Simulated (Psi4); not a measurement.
**UCAM-B3LYP/def2-SVPD (core potential) run of InCl2O (SMILES [O][In]([Cl])[Cl])**

Aim: the vertical doublet–quartet gap of InCl2O at UCAM-B3LYP/def2-SVPD (core potential), from 2 runs. 

Program for the calculation: Psi4 1.11.

## 1. The system as given

The species is InCl2O (4 atoms), meant as a doublet with charge 0. As SMILES, `[O][In]([Cl])[Cl]`. The coordinates come from a PBE0-D4/def2-TZVP relaxation.

Bond lengths: O1–In2 1.989 Å, In2–Cl3 2.293 Å, In2–Cl4 2.293 Å. Angles: O1–In2–Cl3 119.2°, O1–In2–Cl4 119.2°, Cl3–In2–Cl4 121.6°.

## 2. Energy and forces at UCAM-B3LYP/def2-SVPD (core potential)

calc.py

```python
import psi4

psi4.set_memory('2200 MB')
psi4.set_num_threads(1)
psi4.set_output_file('psi4.out', False)

mol = psi4.geometry("""
0 2
O      0.606300     1.014000     1.667600
In     0.031700     0.016000     0.045400
Cl     0.741600    -2.145000    -0.248200
Cl    -1.324100     1.054700    -1.485200
units angstrom
symmetry c1
""")

psi4.set_options({
    'basis': 'def2-SVPD',
    'reference': 'uks',
    'puream': True,
    'e_convergence': 1e-09,
    'd_convergence': 1e-08,
    'scf_type': 'pk',
    'dft_radial_points': 99,
    'dft_spherical_points': 590,
    'maxiter': 100,
})

energy_value, wavefunction = psi4.gradient('cam-b3lyp', return_wfn=True)
print('gradient / Eh bohr^-1')
print(energy_value.np.round(6))
print(f'energy = {wavefunction.energy():.10f} Eh')
```

Run with:

```sh
$ python calc.py
```

psi4.out, shortened:

```text
[...]
    !!!  WARNING: ECP capability is in beta. Please check occupations closely.  !!!
[...]
  Running in c1 symmetry.
[...]
  Nuclear repulsion =  286.555074893542837
[...]
  Multiplicity = 2
[...]
  Nalpha       = 32
  Nbeta        = 31
[...]
    Number of basis functions: 109
[...]
   @UKS iter   1: -1184.73587745161967   -6.82741e-01   9.38097e-03 DIIS/ADIIS
[...]
   @UKS iter  24: -1185.42891130618705   -2.95586e-12   7.22694e-09 DIIS
[...]
   @S^2 Observed:                7.556081539E-01
[...]
    Orbital Energies [Eh]
    ---------------------
    Alpha Occupied:
       1A   -101.602745     2A   -101.602729     3A    -19.296999
       4A     -9.554742     5A     -9.554728     6A     -7.322698
       7A     -7.322682     8A     -7.316354     9A     -7.316344
      10A     -7.315758    11A     -7.315747    12A     -4.832302
      13A     -3.241140    14A     -3.235738    15A     -3.233186
      16A     -1.061498    17A     -0.954749    18A     -0.952696
      19A     -0.921251    20A     -0.919018    21A     -0.904646
      22A     -0.882398    23A     -0.875294    24A     -0.539617
      25A     -0.505058    26A     -0.457209    27A     -0.444764
      28A     -0.438222    29A     -0.415767    30A     -0.408686
      31A     -0.407541    32A     -0.404816
[...]
  @UKS Final Energy: -1185.42891130618705
   => Energetics <=
    Nuclear Repulsion Energy =            286.5550748935428373
    One-Electron Energy =               -2279.2084539190009309
    Two-Electron Energy =                 868.9069418671510903
    DFT Exchange-Correlation Energy =     -61.6824741478801073
    Empirical Dispersion Energy =           0.0000000000000000
    VV10 Nonlocal Energy =                  0.0000000000000000
    Total Energy =                      -1185.4289113061870466
[...]
 Multipole Moments:
 ------------------------------------------------------------------------------------
     Multipole            Electronic (a.u.)      Nuclear  (a.u.)        Total (a.u.)
 ------------------------------------------------------------------------------------
 L = 1.  Multiply by 2.5417464519 to convert [e a0] to [Debye]
 Dipole X            :          4.0808637           -4.1223022           -0.0414385
 Dipole Y            :          7.0935655           -7.1651270           -0.0715614
 Dipole Z            :         11.5295857          -11.6460658           -0.1164801
 Magnitude           :                                                    0.1428489
[...]
  -Total Gradient:
     Atom            X                  Y                   Z
    ------   -----------------  -----------------  -----------------
       1       -0.002829478105    -0.004916584327    -0.007991720824
       2       -0.000165991613    -0.000261464298    -0.000446389482
       3       -0.003350795137     0.010082072765     0.001304048215
       4        0.006337972310    -0.004918349728     0.007110796534
[...]
```

The script printed:

```text
gradient / Eh bohr^-1
[[-0.002829 -0.004917 -0.007992]
 [-0.000166 -0.000261 -0.000446]
 [-0.003351  0.010082  0.001304]
 [ 0.006338 -0.004918  0.007111]]
energy = -1185.4289113062 Eh
```

Wall time 62 s (1 thread of Intel Xeon Platinum 8375C at 2.90GHz (Ice Lake), shared host); peak memory 0.88 GiB.

## 3. The quartet: the energy at UCAM-B3LYP/def2-SVPD (core potential)

calc.dat

```
memory 2200 MB

molecule geom {
  0 4
  O      1.14574095     1.91618229     3.15130729
  In     0.05990432     0.03023562     0.08579357
  Cl     1.40142089    -4.05346254    -0.46903002
  Cl    -2.50218636     1.99309414    -2.80662124
  units au
  symmetry c1
  no_reorient
  no_com
}

set reference uks
set puream true
set e_convergence 1e-09
set d_convergence 1e-08
set scf_type pk
set dft_radial_points 99
set dft_spherical_points 590
set maxiter 100

e, wfn = energy("cam-b3lyp/def2-SVPD", return_wfn=True)
oeprop(wfn, "LOWDIN_CHARGES", "QUADRUPOLE", "DIPOLE", title="CAM-B3LYP")
```

Run with:

```sh
$ psi4 calc.dat calc.out -n 1
```

calc.out, shortened:

```text
[...]
    !!!  WARNING: ECP capability is in beta. Please check occupations closely.  !!!
[...]
  Running in c1 symmetry.
[...]
  Nuclear repulsion =  286.555074981076018
[...]
  Multiplicity = 4
[...]
  Nalpha       = 33
  Nbeta        = 30
[...]
    Number of basis functions: 109
[...]
   @UKS iter   1: -1184.29991533015209   -2.47722e-01   1.04024e-02 DIIS/ADIIS
[...]
   @UKS iter  29: -1185.25326393051182   -5.79803e-11   9.79263e-09 DIIS
[...]
   @S^2 Observed:                3.762348602E+00
[...]
  @UKS Final Energy: -1185.25326393051182
   => Energetics <=
    Nuclear Repulsion Energy =            286.5550749810760180
    One-Electron Energy =               -2279.5217241432064839
    Two-Electron Energy =                 869.3913268848109510
    DFT Exchange-Correlation Energy =     -61.6779416531921498
    Empirical Dispersion Energy =           0.0000000000000000
    VV10 Nonlocal Energy =                  0.0000000000000000
    Total Energy =                      -1185.2532639305118209
[...]
 Multipole Moments:
 ------------------------------------------------------------------------------------
     Multipole            Electronic (a.u.)      Nuclear  (a.u.)        Total (a.u.)
 ------------------------------------------------------------------------------------
 L = 1.  Multiply by 2.5417464519 to convert [e a0] to [Debye]
 Dipole X            :          8.7383620           -8.2890947            0.4492673
 Dipole Y            :         19.8422035          -19.0618565            0.7803470
 Dipole Z            :         29.9422419          -28.6739481            1.2682938
 Magnitude           :                                                    1.5554266
 L = 2.  Multiply by 1.3450342976 to convert [e a0^2] to [Debye ang]
 Quadrupole XX       :       -191.8163972          150.4007282          -41.4156689
 Quadrupole XY       :        167.0863078         -163.7492766            3.3370312
[...]
```

Run time: 54 s. Hardware: 1 thread of Intel Xeon Platinum 8375C at 2.90GHz (Ice Lake), shared host; peak memory 0.89 GiB.

## 4. What came out

Level: UCAM-B3LYP/def2-SVPD (core potential).

| quantity | value |
| --- | --- |
| doublet: total energy | -1185.42891 Eh |
| doublet: dipole moment | 0.36 D |
| doublet: HOMO energy (highest over α and β) | -10.82 eV |
| doublet: LUMO energy (lowest over α and β) | -3.56 eV |
| doublet: ⟨S²⟩ | 0.756 |
| doublet: largest force on an atom | 0.551 eV/Å |
| quartet: total energy | -1185.25326 Eh |
| quartet: dipole moment | 3.95 D |
| quartet: HOMO energy (highest over α and β) | -6.14 eV |
| quartet: ⟨S²⟩ | 3.762 |
| vertical energy of the quartet above the doublet | 4.780 eV |

What this shows: At this shape the quartet lies 4.78 eV (461 kJ/mol) above the doublet. The largest force (doublet) is 0.55 eV/Å: the shape isn't a stationary point for this species at this level.
